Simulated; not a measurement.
# C₄H₇NOS: a torsion, relaxed point by point, part 2 of 3

Wanted for C₄H₇NOS: a torsion, relaxed point by point.

Gaussian bases. The steps go on from the part before.

## 9. Turn 100°, PBE0-D4/def2-TZVP

File input.yaml:

```yaml
crystal:
  periodic: [false, false, false]
  atoms:
    - { symbol: C, position_ang: [2.06693679, -1.80495483, 0.05898326] }
    - { symbol: C, position_ang: [1.05615599, -0.71358955, 0.04154611] }
    - { symbol: C, position_ang: [-0.30223276, -0.81071468, 0.01102305] }
    - { symbol: "N", position_ang: [-0.99107827, 0.36533372, -0.04071041] }
    - { symbol: C, position_ang: [-0.1789348, 1.3755323, -0.05191477] }
    - { symbol: S, position_ang: [1.47805757, 0.95065482, -0.00107291] }
    - { symbol: O, position_ang: [-3.80043521, -0.32535553, 0.05556879] }
    - { symbol: H, position_ang: [2.90384355, -1.57481599, 0.72075437] }
    - { symbol: H, position_ang: [1.60604243, -2.73282449, 0.39999601] }
    - { symbol: H, position_ang: [2.47878978, -1.98077376, -0.93868306] }
    - { symbol: H, position_ang: [-0.85347603, -1.74221608, 0.03420511] }
    - { symbol: H, position_ang: [-0.49694735, 2.40875713, -0.0835363] }
    - { symbol: H, position_ang: [-4.10670997, -0.24574153, -0.84941228] }
    - { symbol: H, position_ang: [-2.90030285, 0.04385476, 0.0465833] }
basis:
  gaussian: { orbitals: def2-TZVP }
hamiltonian:
  xc: pbe0
  dispersion: d4
output:
  forces: true
```

The run is started by

```sh
$ dft run input.yaml --threads 8 --pin off --max-ram 22528MiB --backend cpu --events-out ev --progress --plain --runs-dir out
```

What it wrote, cut to the lines that bear on the results:

```text
Warning: RAYON_NUM_THREADS=8 ignored (pool sized by the plan → 8); use --threads N
[...]
Functional definition: PBE0
[...]
1605 factors; their error is unknown
[...]
mean field -18625.18550933 eV, -684.4629428637 hartree, gradient 4.8e-5 eV, S^2 0.000000; 0 other end points of the search recorded, 0 dependent functions left out
[...]
reference -18625.18554314 eV, -684.4629441061 hartree; 31, 31 occupied and 234, 234 virtual orbitals, 1605 factors
[...]
Atom 9 at     2.478790    -1.980774    -0.938683 Å, force    -0.000518    -0.000320    -0.000239 eV/Å
Atom 10 at    -0.853476    -1.742216     0.034205 Å, force    -0.000062    -0.000506    -0.000118 eV/Å
Atom 11 at    -0.496947     2.408757    -0.083536 Å, force     0.000468     0.000492    -0.000008 eV/Å
Atom 12 at    -4.106710    -0.245742    -0.849412 Å, force     0.000298    -0.000425    -0.000151 eV/Å
Atom 13 at    -2.900303     0.043855     0.046583 Å, force     0.000058    -0.000026     0.000005 eV/Å
Dipole moment:     0.846615     0.025152    -0.311022 e Å
```

It took 6.6 s on 8 threads of Intel Xeon at 2.50GHz (Skylake/Cascade Lake), shared host; peak memory 0.86 GiB.

## 10. Turn 0°, wB97M-V/def2-TZVPP

File input.yaml:

```yaml
crystal:
  periodic: [false, false, false]
  atoms:
    - { symbol: C, position_ang: [2.0647737, -1.8041185, 0.06585826] }
    - { symbol: C, position_ang: [1.05708482, -0.71184459, 0.02126971] }
    - { symbol: C, position_ang: [-0.301072, -0.80888543, -0.00119502] }
    - { symbol: "N", position_ang: [-0.9906196, 0.3676665, -0.04047328] }
    - { symbol: C, position_ang: [-0.17891095, 1.3777349, -0.04711305] }
    - { symbol: S, position_ang: [1.47921483, 0.95341382, -0.00794807] }
    - { symbol: O, position_ang: [-3.79973306, -0.32638432, 0.05643936] }
    - { symbol: H, position_ang: [2.72130371, -1.78598451, -0.8073833] }
    - { symbol: H, position_ang: [2.69475269, -1.7378858, 0.95609108] }
    - { symbol: H, position_ang: [1.55598975, -2.76878779, 0.08479244] }
    - { symbol: H, position_ang: [-0.8513206, -1.74111707, 0.01423885] }
    - { symbol: H, position_ang: [-0.49686985, 2.41119267, -0.07279988] }
    - { symbol: H, position_ang: [-4.10439681, -0.24780866, -0.8491831] }
    - { symbol: H, position_ang: [-2.90010823, 0.04401776, 0.04879145] }
basis:
  gaussian: { orbitals: def2-TZVPP }
hamiltonian:
  xc: { name: wB97M-V }
```

The run is started by

```sh
$ dft run input.yaml --threads 8 --pin off --max-ram 22528MiB --backend cpu --events-out ev --progress --plain --runs-dir out
```

What it wrote, cut to the lines that bear on the results:

```text
Warning: RAYON_NUM_THREADS=8 ignored (pool sized by the plan → 8); use --threads N
[...]
Functional definition: wB97M-V
[...]
  gx(w, u) = 1 - cx + cx01*u + cx10*w
  gss(w, u) = css00 + css04*u^4 + css10*w + css20*w^2 + css43*w^4*u^3
  gos(w, u) = cos00 + cos10*w + (cos20 + cos21*u)*w^2 + (cos60 + cos61*u)*w^6
[...]
      + integral(e_c_pw_mod_opposite_spin*gos(b97_w_opposite, b97_u_opposite)) + vv10(b, c)
1730 factors; their error is unknown
401 factors; integrals over basis functions are off by at most 1.1e-5 eV
[...]
mean field -18634.44685516 eV, -684.8032910454 hartree, gradient 8.5e-5 eV, S^2 0.000000; 0 other end points of the search recorded, 0 dependent functions left out
reference -18634.44690850 eV, -684.8032930054 hartree; 31, 31 occupied and 295, 295 virtual orbitals, 1730 factors
Total energy: -18634.44690850 eV, -684.8032930054 hartree
```

Run time: 12 s. Hardware: 8 threads of Intel Xeon at 2.50GHz (Skylake/Cascade Lake), shared host; peak memory 1.1 GiB.

## 11. Turn 20°, wB97M-V/def2-TZVPP

File input.yaml:

```yaml
crystal:
  periodic: [false, false, false]
  atoms:
    - { symbol: C, position_ang: [2.06481027, -1.80493653, 0.06412011] }
    - { symbol: C, position_ang: [1.05585734, -0.71383466, -0.00130487] }
    - { symbol: C, position_ang: [-0.30283566, -0.80980351, -0.01526528] }
    - { symbol: "N", position_ang: [-0.99151271, 0.36734144, -0.03702876] }
    - { symbol: C, position_ang: [-0.17897661, 1.377231, -0.03677747] }
    - { symbol: S, position_ang: [1.47832042, 0.95085623, -0.01166792] }
    - { symbol: O, position_ang: [-3.80033709, -0.3264246, 0.05622406] }
    - { symbol: H, position_ang: [2.9148143, -1.61436496, -0.59370895] }
    - { symbol: H, position_ang: [2.45640099, -1.92343253, 1.0781787] }
    - { symbol: H, position_ang: [1.6084531, -2.7504534, -0.23147379] }
    - { symbol: H, position_ang: [-0.85419087, -1.74151764, -0.01049586] }
    - { symbol: H, position_ang: [-0.4965808, 2.41094428, -0.05277483] }
    - { symbol: H, position_ang: [-4.10301704, -0.24653763, -0.84994609] }
    - { symbol: H, position_ang: [-2.90064095, 0.04388805, 0.05109235] }
basis:
  gaussian: { orbitals: def2-TZVPP }
hamiltonian:
  xc: { name: wB97M-V }
```

The run is started by

```sh
$ dft run input.yaml --threads 8 --pin off --max-ram 22528MiB --backend cpu --events-out ev --progress --plain --runs-dir out
```

What it wrote, cut to the lines that bear on the results:

```text
Warning: RAYON_NUM_THREADS=8 ignored (pool sized by the plan → 8); use --threads N
[...]
[... 1 set-up line as earlier in the session ...]
[...]
  gx(w, u) = 1 - cx + cx01*u + cx10*w
  gss(w, u) = css00 + css04*u^4 + css10*w + css20*w^2 + css43*w^4*u^3
  gos(w, u) = cos00 + cos10*w + (cos20 + cos21*u)*w^2 + (cos60 + cos61*u)*w^6
[...]
      + integral(e_c_pw_mod_opposite_spin*gos(b97_w_opposite, b97_u_opposite)) + vv10(b, c)
1730 factors; their error is unknown
401 factors; integrals over basis functions are off by at most 1.1e-5 eV
[...]
mean field -18634.43936644 eV, -684.8030158401 hartree, gradient 8.5e-5 eV, S^2 0.000000; 0 other end points of the search recorded, 0 dependent functions left out
reference -18634.43941996 eV, -684.8030178069 hartree; 31, 31 occupied and 295, 295 virtual orbitals, 1730 factors
Total energy: -18634.43941996 eV, -684.8030178069 hartree
```

It took 12 s on 8 threads of Intel Xeon at 2.50GHz (Skylake/Cascade Lake), shared host; peak memory 1.1 GiB.

## 12. Turn 40°, wB97M-V/def2-TZVPP

File input.yaml:

```yaml
crystal:
  periodic: [false, false, false]
  atoms:
    - { symbol: C, position_ang: [2.06609975, -1.80606149, 0.0625423] }
    - { symbol: C, position_ang: [1.0532839, -0.71600908, -0.00478517] }
    - { symbol: C, position_ang: [-0.30618243, -0.81070951, -0.0177917] }
    - { symbol: "N", position_ang: [-0.99209821, 0.36727134, -0.03690489] }
    - { symbol: C, position_ang: [-0.17841725, 1.3773225, -0.03470738] }
    - { symbol: S, position_ang: [1.47647838, 0.94694539, -0.01192323] }
    - { symbol: O, position_ang: [-3.80040074, -0.32635467, 0.05608969] }
    - { symbol: H, position_ang: [3.04086146, -1.47632429, -0.29863623] }
    - { symbol: H, position_ang: [2.19998887, -2.15335439, 1.09066143] }
    - { symbol: H, position_ang: [1.74988757, -2.65896458, -0.54000865] }
    - { symbol: H, position_ang: [-0.86037602, -1.74081214, -0.01490145] }
    - { symbol: H, position_ang: [-0.49519163, 2.41124164, -0.04830569] }
    - { symbol: H, position_ang: [-4.10293773, -0.24587695, -0.85007415] }
    - { symbol: H, position_ang: [-2.90095706, 0.04476307, 0.05146222] }
basis:
  gaussian: { orbitals: def2-TZVPP }
hamiltonian:
  xc: { name: wB97M-V }
```

The run is started by

```sh
$ dft run input.yaml --threads 8 --pin off --max-ram 22528MiB --backend cpu --events-out ev --progress --plain --runs-dir out
```

What it wrote, cut to the lines that bear on the results:

```text
Warning: RAYON_NUM_THREADS=8 ignored (pool sized by the plan → 8); use --threads N
[...]
[... 1 set-up line as earlier in the session ...]
[...]
  gx(w, u) = 1 - cx + cx01*u + cx10*w
  gss(w, u) = css00 + css04*u^4 + css10*w + css20*w^2 + css43*w^4*u^3
  gos(w, u) = cos00 + cos10*w + (cos20 + cos21*u)*w^2 + (cos60 + cos61*u)*w^6
[...]
      + integral(e_c_pw_mod_opposite_spin*gos(b97_w_opposite, b97_u_opposite)) + vv10(b, c)
1730 factors; their error is unknown
401 factors; integrals over basis functions are off by at most 1.1e-5 eV
[...]
mean field -18634.42188624 eV, -684.8023734544 hartree, gradient 8.3e-5 eV, S^2 0.000000; 0 other end points of the search recorded, 0 dependent functions left out
reference -18634.42193973 eV, -684.8023754201 hartree; 31, 31 occupied and 295, 295 virtual orbitals, 1730 factors
Total energy: -18634.42193973 eV, -684.8023754201 hartree
```

Run time: 12 s. Hardware: 8 threads of Intel Xeon at 2.50GHz (Skylake/Cascade Lake), shared host; peak memory 1.1 GiB.

## 13. Turn 60°, wB97M-V/def2-TZVPP

File input.yaml:

```yaml
crystal:
  periodic: [false, false, false]
  atoms:
    - { symbol: C, position_ang: [2.06795926, -1.80699608, 0.06137832] }
    - { symbol: C, position_ang: [1.05182507, -0.71686767, 0.01749889] }
    - { symbol: C, position_ang: [-0.30809633, -0.81088951, -0.00391511] }
    - { symbol: "N", position_ang: [-0.99262161, 0.36692166, -0.03871177] }
    - { symbol: C, position_ang: [-0.17802421, 1.37695717, -0.04361435] }
    - { symbol: S, position_ang: [1.47516837, 0.94486135, -0.0071176] }
    - { symbol: O, position_ang: [-3.80021077, -0.32594838, 0.05585995] }
    - { symbol: H, position_ang: [3.08354203, -1.41100569, 0.0580861] }
    - { symbol: H, position_ang: [1.95068958, -2.4118568, 0.96331449] }
    - { symbol: H, position_ang: [1.96649668, -2.46939944, -0.80115656] }
    - { symbol: H, position_ang: [-0.86393995, -1.73996536, 0.00898717] }
    - { symbol: H, position_ang: [-0.49448743, 2.41074437, -0.06643255] }
    - { symbol: H, position_ang: [-4.10498315, -0.24527022, -0.84953066] }
    - { symbol: H, position_ang: [-2.90081627, 0.04532829, 0.04901078] }
basis:
  gaussian: { orbitals: def2-TZVPP }
hamiltonian:
  xc: { name: wB97M-V }
```

The run is started by

```sh
$ dft run input.yaml --threads 8 --pin off --max-ram 22528MiB --backend cpu --events-out ev --progress --plain --runs-dir out
```

What it wrote, cut to the lines that bear on the results:

```text
Warning: RAYON_NUM_THREADS=8 ignored (pool sized by the plan → 8); use --threads N
[...]
[... 1 set-up line as earlier in the session ...]
[...]
  gx(w, u) = 1 - cx + cx01*u + cx10*w
  gss(w, u) = css00 + css04*u^4 + css10*w + css20*w^2 + css43*w^4*u^3
  gos(w, u) = cos00 + cos10*w + (cos20 + cos21*u)*w^2 + (cos60 + cos61*u)*w^6
[...]
      + integral(e_c_pw_mod_opposite_spin*gos(b97_w_opposite, b97_u_opposite)) + vv10(b, c)
1730 factors; their error is unknown
401 factors; integrals over basis functions are off by at most 1.1e-5 eV
[...]
mean field -18634.41116136 eV, -684.8019793223 hartree, gradient 8.3e-5 eV, S^2 0.000000; 0 other end points of the search recorded, 0 dependent functions left out
reference -18634.41121495 eV, -684.8019812918 hartree; 31, 31 occupied and 295, 295 virtual orbitals, 1730 factors
Total energy: -18634.41121495 eV, -684.8019812918 hartree
```

Wall time 13 s (8 threads of Intel Xeon at 2.50GHz (Skylake/Cascade Lake), shared host); peak memory 1.1 GiB.

## 14. Turn 80°, wB97M-V/def2-TZVPP

File input.yaml:

```yaml
crystal:
  periodic: [false, false, false]
  atoms:
    - { symbol: C, position_ang: [2.067483, -1.80640994, 0.06030152] }
    - { symbol: C, position_ang: [1.05314493, -0.7156371, 0.04306039] }
    - { symbol: C, position_ang: [-0.30606085, -0.81102718, 0.01217131] }
    - { symbol: "N", position_ang: [-0.99169885, 0.36597201, -0.04120909] }
    - { symbol: C, position_ang: [-0.1778999, 1.37590089, -0.05361894] }
    - { symbol: S, position_ang: [1.47652044, 0.94662602, -0.00188633] }
    - { symbol: O, position_ang: [-3.80008083, -0.32546139, 0.05570268] }
    - { symbol: H, position_ang: [3.03497483, -1.45397759, 0.41932606] }
    - { symbol: H, position_ang: [1.74068799, -2.62215086, 0.70717569] }
    - { symbol: H, position_ang: [2.22127633, -2.21456195, -0.94231954] }
    - { symbol: H, position_ang: [-0.86051583, -1.74066542, 0.03634962] }
    - { symbol: H, position_ang: [-0.49462329, 2.40939092, -0.0866811] }
    - { symbol: H, position_ang: [-4.10673607, -0.24575172, -0.84913984] }
    - { symbol: H, position_ang: [-2.9004321, 0.04507903, 0.04652562] }
basis:
  gaussian: { orbitals: def2-TZVPP }
hamiltonian:
  xc: { name: wB97M-V }
```

The run is started by

```sh
$ dft run input.yaml --threads 8 --pin off --max-ram 22528MiB --backend cpu --events-out ev --progress --plain --runs-dir out
```

What it wrote, cut to the lines that bear on the results:

```text
Warning: RAYON_NUM_THREADS=8 ignored (pool sized by the plan → 8); use --threads N
[...]
[... 1 set-up line as earlier in the session ...]
[...]
  gx(w, u) = 1 - cx + cx01*u + cx10*w
  gss(w, u) = css00 + css04*u^4 + css10*w + css20*w^2 + css43*w^4*u^3
  gos(w, u) = cos00 + cos10*w + (cos20 + cos21*u)*w^2 + (cos60 + cos61*u)*w^6
[...]
      + integral(e_c_pw_mod_opposite_spin*gos(b97_w_opposite, b97_u_opposite)) + vv10(b, c)
1730 factors; their error is unknown
401 factors; integrals over basis functions are off by at most 1.1e-5 eV
[...]
mean field -18634.42054106 eV, -684.8023240200 hartree, gradient 8.3e-5 eV, S^2 0.000000; 0 other end points of the search recorded, 0 dependent functions left out
reference -18634.42059456 eV, -684.8023259863 hartree; 31, 31 occupied and 295, 295 virtual orbitals, 1730 factors
Total energy: -18634.42059456 eV, -684.8023259863 hartree
```

Wall time 12 s (8 threads of Intel Xeon at 2.50GHz (Skylake/Cascade Lake), shared host); peak memory 1.1 GiB.

[end of part 2 of 3]
